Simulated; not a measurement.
# C2H7Ga: molecular dynamics, part 2 of 2

Aim: follow the molecule's vibrations and see whether its bonds hold. The start is relaxed first. Runs: 40 steps of 2 fs under a Langevin thermostat at 50 K; 100 steps of 1 fs at constant energy, with velocities drawn for 500 K; 100 steps of 0.5 fs at constant energy (fourth-order Milne integrator), with velocities drawn for 200 K.

RKS B3LYP/def2-SVP. Earlier steps stand in the parts before.

### Step 9. The trajectory

One step in 6; energies are changes from step 0:

| time (fs) | T (K) | potential energy change (meV/atom) | total energy change (meV/atom) |
| --- | --- | --- | --- |
| 0.0 | 500 | 0.0 | 0.00 |
| 6.0 | 153 | 36.5 | 0.62 |
| 12.0 | 431 | 7.3 | 0.18 |
| 18.0 | 209 | 30.7 | 0.60 |
| 24.0 | 335 | 17.4 | 0.38 |
| 30.0 | 159 | 36.0 | 0.79 |
| 36.0 | 346 | 16.3 | 0.36 |
| 42.0 | 159 | 36.0 | 0.67 |
| 48.0 | 315 | 19.5 | 0.39 |
| 54.0 | 191 | 32.6 | 0.58 |
| 60.0 | 302 | 20.9 | 0.41 |
| 66.0 | 208 | 30.9 | 0.67 |
| 72.0 | 356 | 15.3 | 0.43 |
| 78.0 | 192 | 32.5 | 0.63 |
| 84.0 | 332 | 17.8 | 0.38 |
| 90.0 | 232 | 28.1 | 0.44 |
| 96.0 | 338 | 17.0 | 0.22 |
| 100.0 | 218 | 29.8 | 0.59 |

time (fs), T (K) and a bar:
```
      0.0        500 ##############################
      4.0        251 ########
      9.0        237 #######
     13.0        407 ######################
     17.0        259 #########
     22.0        301 ############
     26.0        299 ############
     30.0        159 
     35.0        359 ##################
     39.0        237 #######
     43.0        192 ###
     48.0        315 ##############
     52.0        240 #######
     57.0        243 #######
     61.0        302 #############
     65.0        207 ####
     70.0        337 ################
     74.0        335 ###############
     78.0        192 ###
     83.0        295 ############
     87.0        304 #############
     91.0        234 #######
     96.0        338 ################
    100.0        218 #####
```

### Step 10. Snapshots as a file

Extended XYZ, with forces in eV/Å:

```xyz
10
time_fs=12.0 T=431 dE=0.0734
Ga   -0.143    0.017   -0.037   -0.072   -0.509    0.002
C    -0.107    0.072    1.930   -0.117   -0.627    0.565
H    -1.139   -0.172    2.283    0.275    0.279   -0.056
H     0.509   -0.763    2.362   -0.331    0.162   -0.556
C     0.463    1.354    2.511    0.104    1.053   -0.563
H     0.463    1.358    3.596    0.050   -0.026    0.623
H     1.510    1.467    2.171   -0.070    0.062    0.187
H    -0.045    2.308    2.200    0.072   -0.659    0.044
H     0.523    1.058   -0.954    0.320    0.578   -0.203
H    -0.846   -1.131   -0.825   -0.232   -0.312   -0.042
10
time_fs=25.0 T=323 dE=0.1875
Ga   -0.139    0.024   -0.031   -0.157   -0.076   -0.239
C    -0.129    0.013    1.953    0.310    0.194    0.127
H    -1.144   -0.148    2.409    0.584    0.030   -0.418
H     0.452   -0.940    2.151   -0.157    0.866    0.317
C     0.467    1.370    2.460    0.111    0.183   -0.308
H     0.554    1.437    3.556   -0.362   -0.010    0.134
H     1.520    1.635    2.125   -1.004   -0.478   -0.196
H    -0.233    2.184    2.085    0.831   -0.522    0.575
H     0.756    1.079   -0.839   -0.186   -0.212    0.154
H    -0.982   -1.084   -0.780    0.030    0.023   -0.146
10
time_fs=38.0 T=282 dE=0.2296
Ga   -0.141    0.024   -0.028    0.346   -0.171   -0.405
C    -0.105    0.025    1.957   -0.425   -0.524    0.335
H    -1.137   -0.168    2.331    0.392   -0.134    0.034
H     0.578   -0.760    2.363   -0.502   -0.110   -0.370
C     0.446    1.346    2.440    0.152    1.011    0.011
H     0.520    1.408    3.575    0.527   -0.086   -1.086
H     1.401    1.490    1.839   -0.514    0.364    1.324
H    -0.226    2.199    2.170    0.302   -0.264   -0.014
H     0.931    1.066   -0.684   -0.484   -0.392    0.058
H    -1.078   -0.952   -0.892    0.205    0.308    0.113
10
time_fs=50.0 T=299 dE=0.2120
Ga   -0.139    0.019   -0.027   -0.308   -0.185   -0.162
C    -0.108    0.011    1.959   -0.178    0.200   -0.198
H    -1.096   -0.245    2.388    0.032    0.316   -0.102
H     0.525   -0.824    2.311    0.255    0.163   -0.085
C     0.426    1.382    2.426    2.145   -0.557    1.879
H     0.711    1.316    3.544   -0.980    0.382   -1.042
H     1.465    1.639    2.050   -0.990   -0.362   -0.375
H    -0.205    2.255    2.225   -0.262   -0.053    0.097
H     0.898    0.958   -0.705    0.363    0.242   -0.170
H    -1.128   -0.692   -1.034   -0.078   -0.145    0.158
10
time_fs=62.0 T=287 dE=0.2242
Ga   -0.140    0.014   -0.032   -0.174    0.433   -0.099
C    -0.111    0.025    1.945    0.719    0.888    0.138
H    -1.082   -0.156    2.415   -0.153   -0.376    0.014
H     0.582   -0.793    2.164    0.052   -0.417    0.412
C     0.464    1.383    2.481   -1.234   -0.399    0.413
H     0.502    1.445    3.624    0.706   -0.310   -1.273
H     1.357    1.700    1.906    0.051   -0.044    0.715
H    -0.329    2.108    2.266    0.031    0.533   -0.197
H     0.982    0.852   -0.750    0.232   -0.005   -0.045
H    -1.224   -0.585   -0.975   -0.230   -0.303   -0.078
10
time_fs=75.0 T=292 dE=0.2190
Ga   -0.144    0.015   -0.044    0.605   -0.181   -0.064
C    -0.059    0.065    1.956   -0.913   -0.507   -0.868
H    -1.029   -0.272    2.325   -0.634    0.328    0.224
H     0.551   -0.766    2.297    0.851   -0.350   -0.016
C     0.401    1.371    2.502    1.009    1.139    0.934
H     0.701    1.324    3.560   -0.693   -0.024    0.480
H     1.375    1.672    2.122    0.493    0.028   -0.846
H    -0.224    2.273    2.341   -0.263   -0.460    0.097
H     1.182    0.604   -0.793   -0.626   -0.159    0.099
H    -1.359   -0.694   -0.787    0.170    0.185   -0.040
10
time_fs=88.0 T=255 dE=0.2595
Ga   -0.142    0.011   -0.052   -0.166   -0.537   -0.254
C    -0.074    0.046    1.934    0.710    1.825    0.264
H    -1.065   -0.170    2.356    0.100   -0.483    0.065
H     0.706   -0.675    2.224   -0.345   -0.519    0.068
C     0.440    1.427    2.581   -2.254   -1.062   -2.339
H     0.482    1.257    3.620    0.597    0.053    1.737
H     1.382    1.668    2.099    0.470    0.572    0.216
H    -0.360    2.200    2.413    0.864   -0.181   -0.002
H     1.099    0.383   -0.994   -0.230    0.073    0.221
H    -1.442   -0.660   -0.725    0.254    0.258    0.025
10
time_fs=100.0 T=218 dE=0.2978
Ga   -0.143   -0.001   -0.061   -0.647    0.339    0.497
C    -0.038    0.132    1.938   -0.284   -1.821   -0.347
H    -0.984   -0.264    2.364   -0.176    0.571   -0.189
H     0.569   -0.795    2.107    0.534    0.580    0.263
C     0.416    1.386    2.621    0.049    2.186   -1.160
H     0.544    1.396    3.679   -0.245   -0.606    1.471
H     1.369    1.849    2.301    0.158   -0.561   -0.508
H    -0.292    2.237    2.402    0.143   -0.625    0.235
H     0.964    0.352   -1.059    0.724    0.173   -0.270
H    -1.466   -0.462   -0.759   -0.257   -0.238    0.007
```

On run 2: The temperature starts at 500 K and averages 268 K in the second half, where it ranges from 191 to 356 K. The total energy strays from its start by at most 0.84 meV/atom, 2.9 % of the mean kinetic energy, fair for a step of 1 fs. The bonds all hold.

### Step 11. Run 3

100 steps of 0.5 fs at constant energy (fourth-order milne integrator), with velocities drawn for 200 K, from the relaxed start. H is given a mass of 10 u.

input.yaml reads:

```yaml
crystal:
  periodic: [false, false, false]
  atoms:
    - { symbol: Ga, position_ang: [-0.145161, -0.006323, -0.052786] }
    - { symbol: C, position_ang: [-0.118716, 0.109041, 1.934637] }
    - { symbol: H, position_ang: [-1.167439, 0.001526, 2.270489] }
    - { symbol: H, position_ang: [0.380303, -0.812071, 2.291275] }
    - { symbol: C, position_ang: [0.529592, 1.355211, 2.550466] }
    - { symbol: H, position_ang: [0.504284, 1.331578, 3.654256] }
    - { symbol: H, position_ang: [1.58683, 1.455947, 2.252307] }
    - { symbol: H, position_ang: [0.019618, 2.280578, 2.234018] }
    - { symbol: H, position_ang: [0.508047, 1.12398, -0.948203] }
    - { symbol: H, position_ang: [-0.826257, -1.249468, -0.754959] }
basis:
  gaussian: { orbitals: def2-SVP }
hamiltonian:
  xc: b3lyp
md:
  timestep: 0.5
  n_steps: 100
  ensemble: nve_milne
  temperature: 200.0
  initial_velocities: maxwell_boltzmann
  seed: 979100
  masses: [{ species: H, mass: 10.0 }]
```

Run with:

```
$ dft run input.yaml --threads 1 --pin off --max-ram 2048MiB --backend cpu --events-out ev --progress --plain --runs-dir out
```

The program printed, shortened:

```text
Warning: RAYON_NUM_THREADS=1 ignored (pool sized by the plan → 1); use --threads N
[...]
Functional definition: B3LYP
[...]
1053 factors; integrals over basis functions are off by at most 5.3e-4 eV
[...]
mean field -54558.90727115 eV, -2005.0028608590 hartree, gradient 3.0e-5 eV, S^2 0.000000; 0 other end points of the search recorded, 0 dependent functions left out
[...]
reference -54558.90751337 eV, -2005.0028697606 hartree; 25, 25 occupied and 70, 70 virtual orbitals, 1053 factors
md step     0: t =     0.00 fs  T =   200.0 K  F+E_penalty+E_count = -54558.90727115 eV  E_kin = 0.206816 eV  conserved = -54558.70045515 eV  (25 SCF iters)
[...]
md step    12: t =     6.00 fs  T =   111.7 K  F+E_penalty+E_count = -54558.81595292 eV  E_kin = 0.115497 eV  conserved = -54558.70045642 eV  (22 SCF iters)
[...]
md step    24: t =    12.00 fs  T =    89.3 K  F+E_penalty+E_count = -54558.79283916 eV  E_kin = 0.092384 eV  conserved = -54558.70045522 eV  (22 SCF iters)
[...]
md step    36: t =    18.00 fs  T =    52.0 K  F+E_penalty+E_count = -54558.75421309 eV  E_kin = 0.053757 eV  conserved = -54558.70045588 eV  (20 SCF iters)
[...]
md step    48: t =    24.00 fs  T =   135.6 K  F+E_penalty+E_count = -54558.84066795 eV  E_kin = 0.140212 eV  conserved = -54558.70045606 eV  (22 SCF iters)
md step    49: t =    24.50 fs  T =   141.1 K  F+E_penalty+E_count = -54558.84638785 eV  E_kin = 0.145933 eV  conserved = -54558.70045489 eV  (23 SCF iters)
```

### Step 12. The log goes on: dynamics from the start

Output, continued, shortened:

```text
md step    50: t =    25.00 fs  T =   145.2 K  F+E_penalty+E_count = -54558.85060600 eV  E_kin = 0.150151 eV  conserved = -54558.70045471 eV  (23 SCF iters)
[...]
md step    62: t =    31.00 fs  T =   110.5 K  F+E_penalty+E_count = -54558.81469990 eV  E_kin = 0.114244 eV  conserved = -54558.70045607 eV  (22 SCF iters)
[...]
md step    74: t =    37.00 fs  T =   113.6 K  F+E_penalty+E_count = -54558.81790153 eV  E_kin = 0.117445 eV  conserved = -54558.70045626 eV  (22 SCF iters)
[...]
md step    86: t =    43.00 fs  T =    64.2 K  F+E_penalty+E_count = -54558.76679808 eV  E_kin = 0.066342 eV  conserved = -54558.70045652 eV  (22 SCF iters)
[...]
md step    98: t =    49.00 fs  T =   119.2 K  F+E_penalty+E_count = -54558.82374106 eV  E_kin = 0.123286 eV  conserved = -54558.70045489 eV  (23 SCF iters)
[...]
Atom 0 at    -0.136371    -0.010683    -0.045981 Å, force    -0.064475    -0.007783     0.104445 eV/Å
Atom 1 at    -0.160439     0.130378     1.944701 Å, force    -0.449333    -0.427747     0.014660 eV/Å
Atom 2 at    -1.215560     0.049858     2.279964 Å, force     0.059950     0.045711    -0.073320 eV/Å
Atom 3 at     0.288114    -0.818254     2.311930 Å, force     0.052652     0.165989    -0.044175 eV/Å
Atom 4 at     0.533664     1.344171     2.550508 Å, force     0.244957     0.125137    -0.403624 eV/Å
Atom 5 at     0.597861     1.281825     3.655949 Å, force     0.404971     0.011541    -0.269173 eV/Å
Atom 6 at     1.507921     1.475200     2.034073 Å, force     0.145933    -0.073641     0.759291 eV/Å
Atom 7 at     0.028803     2.290697     2.325378 Å, force    -0.425659     0.096498    -0.049379 eV/Å
Atom 8 at     0.507147     1.157281    -0.891283 Å, force     0.016003     0.007361    -0.065817 eV/Å
Atom 9 at    -0.724961    -1.286507    -0.776411 Å, force     0.015002     0.056934     0.027092 eV/Å
Dipole moment:    -0.019430    -0.000151     0.145844 e Å
```

Wall time 6.9 min (1 thread of Arm Neoverse V1, shared host); peak memory 0.19 GiB.

### Step 13. What the atoms did

One step in 4; energies are changes from step 0:

| time (fs) | T (K) | potential energy change (meV/atom) | total energy change (meV/atom) |
| --- | --- | --- | --- |
| 0.0 | 200 | 0.0 | 0.00 |
| 2.0 | 184 | 1.7 | 0.00 |
| 4.0 | 147 | 5.5 | 0.00 |
| 6.0 | 112 | 9.1 | 0.00 |
| 8.0 | 95 | 10.9 | 0.00 |
| 10.0 | 92 | 11.1 | 0.00 |
| 12.0 | 89 | 11.4 | 0.00 |
| 14.0 | 76 | 12.8 | 0.00 |
| 16.0 | 58 | 14.7 | 0.00 |
| 18.0 | 52 | 15.3 | 0.00 |
| 20.0 | 69 | 13.5 | 0.00 |
| 22.0 | 103 | 10.0 | 0.00 |
| 24.0 | 136 | 6.7 | 0.00 |
| 26.0 | 149 | 5.3 | 0.00 |
| 28.0 | 139 | 6.3 | 0.00 |
| 30.0 | 119 | 8.4 | 0.00 |
| 32.0 | 105 | 9.8 | 0.00 |
| 34.0 | 106 | 9.7 | 0.00 |
| 36.0 | 113 | 9.0 | 0.00 |
| 38.0 | 111 | 9.2 | 0.00 |
| 40.0 | 94 | 11.0 | 0.00 |
| 42.0 | 71 | 13.3 | 0.00 |
| 44.0 | 62 | 14.2 | 0.00 |
| 46.0 | 77 | 12.7 | 0.00 |
| 48.0 | 106 | 9.7 | 0.00 |
| 50.0 | 128 | 7.4 | 0.00 |

time (fs), T (K) and a bar:
```
      0.0        200 ##############################
      2.0        184 ###########################
      4.5        137 #################
      6.5        106 ###########
      8.5         93 ########
     11.0         92 ########
     13.0         84 #######
     15.0         66 ###
     17.5         51 
     19.5         63 ##
     21.5         94 #########
     24.0        136 #################
     26.0        149 ####################
     28.5        134 #################
     30.5        114 #############
     32.5        104 ###########
     35.0        110 ############
     37.0        114 #############
     39.0        104 ###########
     41.5         76 #####
     43.5         63 ##
     45.5         71 ####
     48.0        106 ###########
     50.0        128 ###############
```

### Step 14. Positions and forces

Positions (Å) and forces (eV/Å):

```xyz
10
time_fs=6.0 T=112 dE=0.0913
Ga   -0.146   -0.014   -0.054    0.340    0.711    0.114
C    -0.149    0.091    1.946    0.683    1.383   -0.465
H    -1.184   -0.004    2.265   -0.509   -0.094    0.248
H     0.378   -0.787    2.297    0.230   -0.682    0.268
C     0.520    1.370    2.545    0.084   -1.026   -0.862
H     0.558    1.331    3.615   -0.276   -0.019    1.237
H     1.584    1.438    2.268   -0.040    0.126   -0.369
H     0.007    2.285    2.254   -0.112    0.371   -0.174
H     0.521    1.157   -0.958   -0.203   -0.378    0.288
H    -0.805   -1.233   -0.738   -0.197   -0.392   -0.286
10
time_fs=12.5 T=87 dE=0.1169
Ga   -0.145   -0.018   -0.055    0.476    1.067    0.121
C    -0.162    0.109    1.944    0.281    0.090   -0.245
H    -1.217   -0.014    2.267    0.209    0.072    0.062
H     0.382   -0.783    2.312   -0.186   -0.096   -0.043
C     0.511    1.359    2.519    0.065   -0.013    0.548
H     0.606    1.329    3.612   -0.521   -0.064    0.413
H     1.579    1.423    2.269    0.033    0.172   -0.709
H    -0.009    2.301    2.269    0.208   -0.091   -0.138
H     0.527    1.179   -0.957   -0.282   -0.553    0.391
H    -0.790   -1.230   -0.730   -0.282   -0.583   -0.402
10
time_fs=19.0 T=58 dE=0.1473
Ga   -0.141   -0.016   -0.056    0.275    0.758   -0.006
C    -0.167    0.129    1.935   -0.340   -1.229    0.216
H    -1.242   -0.020    2.271    0.888    0.260   -0.180
H     0.378   -0.783    2.325   -0.489    0.419   -0.356
C     0.507    1.348    2.509    0.324    1.049    1.383
H     0.632    1.324    3.627   -0.628   -0.108   -0.391
H     1.575    1.414    2.244   -0.118    0.181   -0.662
H    -0.017    2.314    2.280    0.448   -0.531   -0.045
H     0.522    1.179   -0.942   -0.220   -0.467    0.289
H    -0.785   -1.249   -0.738   -0.141   -0.333   -0.247
10
time_fs=25.0 T=145 dE=0.0567
Ga   -0.136   -0.010   -0.056   -0.109    0.056    0.006
C    -0.178    0.119    1.933    0.114    0.016    0.416
H    -1.237   -0.017    2.269    0.431    0.169   -0.081
H     0.359   -0.770    2.326   -0.205   -0.067   -0.180
C     0.511    1.363    2.536    0.261   -0.111   -0.043
H     0.635    1.316    3.631   -0.428   -0.055    0.115
H     1.567    1.413    2.197   -0.315    0.229   -0.261
H    -0.009    2.309    2.287    0.223   -0.160    0.002
H     0.510    1.163   -0.917   -0.048   -0.164    0.047
H    -0.786   -1.278   -0.754    0.076    0.086   -0.020
10
time_fs=31.0 T=110 dE=0.0926
Ga   -0.132   -0.004   -0.056   -0.495   -0.673    0.242
C    -0.186    0.109    1.940    0.723    1.308   -0.020
H    -1.219   -0.009    2.266   -0.490    0.052    0.197
H     0.334   -0.762    2.321    0.271   -0.780    0.163
C     0.522    1.375    2.562   -0.005   -1.107   -1.268
H     0.623    1.307    3.640   -0.095    0.007    0.601
H     1.549    1.420    2.141   -0.218    0.218    0.188
H     0.006    2.299    2.295   -0.109    0.296    0.006
H     0.496    1.142   -0.891    0.183    0.258   -0.274
H    -0.785   -1.305   -0.770    0.236    0.420    0.164
10
time_fs=37.5 T=113 dE=0.0903
Ga   -0.130   -0.001   -0.055   -0.675   -1.037    0.444
C    -0.173    0.133    1.949    0.246    0.011   -0.225
H    -1.214    0.004    2.268   -0.310    0.177    0.135
H     0.315   -0.778    2.321    0.148   -0.298    0.002
C     0.533    1.358    2.556   -0.395   -0.181   -0.146
H     0.607    1.296    3.666    0.160    0.057   -0.411
H     1.523    1.436    2.087    0.315    0.117    0.373
H     0.019    2.297    2.303   -0.116    0.049    0.060
H     0.488    1.128   -0.874    0.343    0.553   -0.507
H    -0.774   -1.318   -0.782    0.285    0.553    0.276
10
time_fs=44.0 T=62 dE=0.1423
Ga   -0.132   -0.004   -0.051   -0.464   -0.705    0.349
C    -0.155    0.155    1.950   -0.911   -1.825   -0.218
H    -1.220    0.023    2.276    0.380    0.277   -0.110
H     0.302   -0.806    2.320   -0.082    0.472   -0.236
C     0.533    1.336    2.544    0.030    1.184    0.764
H     0.596    1.288    3.678    0.316    0.026   -1.015
H     1.508    1.456    2.049    0.417    0.001    0.566
H     0.027    2.297    2.314   -0.134   -0.249    0.060
H     0.493    1.136   -0.876    0.253    0.406   -0.399
H    -0.752   -1.309   -0.784    0.195    0.412    0.239
10
time_fs=50.0 T=128 dE=0.0743
Ga   -0.136   -0.011   -0.046   -0.065   -0.008    0.104
C    -0.160    0.130    1.945   -0.449   -0.428    0.015
H    -1.216    0.050    2.280    0.060    0.046   -0.073
H     0.288   -0.818    2.312    0.053    0.166   -0.044
C     0.534    1.344    2.550    0.245    0.125   -0.404
H     0.598    1.282    3.656    0.405    0.011   -0.269
H     1.508    1.475    2.034    0.146   -0.074    0.759
H     0.029    2.291    2.325   -0.426    0.097   -0.049
H     0.507    1.157   -0.891    0.016    0.007   -0.066
H    -0.725   -1.286   -0.776    0.015    0.057    0.027
```

Reading of run 3. The temperature starts at 200 K and averages 106 K in the second half, where it ranges from 62 to 149 K. About half is expected from a start at a minimum: kinetic energy passes into potential energy until both shares match. The total energy strays from its start by at most 0.00 meV/atom, under 0.1 % of the mean kinetic energy, which is good for a step of 0.5 fs. The bonds all hold.

### Step 15. What came out

This closing draws on all 2 parts.

| quantity | value |
| --- | --- |
| relaxation of the start | 18 moves, 0.195 eV lower |
| run 1: length | 40 steps of 2 fs |
| run 1: temperature, first and last step | 45 and 60 K |
| run 1: temperature, second half | mean 40 K, from 27 to 65 K |
| run 1: potential energy, second half | +4 meV/atom from this run's first step |
| run 1: bonds formed or broken | 0 |
| run 2: length | 100 steps of 1 fs |
| run 2: temperature, first and last step | 500 and 218 K |
| run 2: temperature, second half | mean 268 K, from 191 to 356 K |
| run 2: potential energy, second half | +24 meV/atom from this run's first step |
| run 2: largest change of the total energy | 0.84 meV/atom |
| run 2: bonds formed or broken | 0 |
| run 3: length | 100 steps of 0.5 fs |
| run 3: temperature, first and last step | 200 and 128 K |
| run 3: temperature, second half | mean 106 K, from 62 to 149 K |
| run 3: potential energy, second half | +10 meV/atom from this run's first step |
| run 3: largest change of the total energy | 0.00 meV/atom |
| run 3: bonds formed or broken | 0 |

What this shows: Mean temperatures of the second halves: 40 K, 268 K, 106 K. No bond formed or broke in any run. 50 fs on 10 atoms is far too short and small for converged averages.
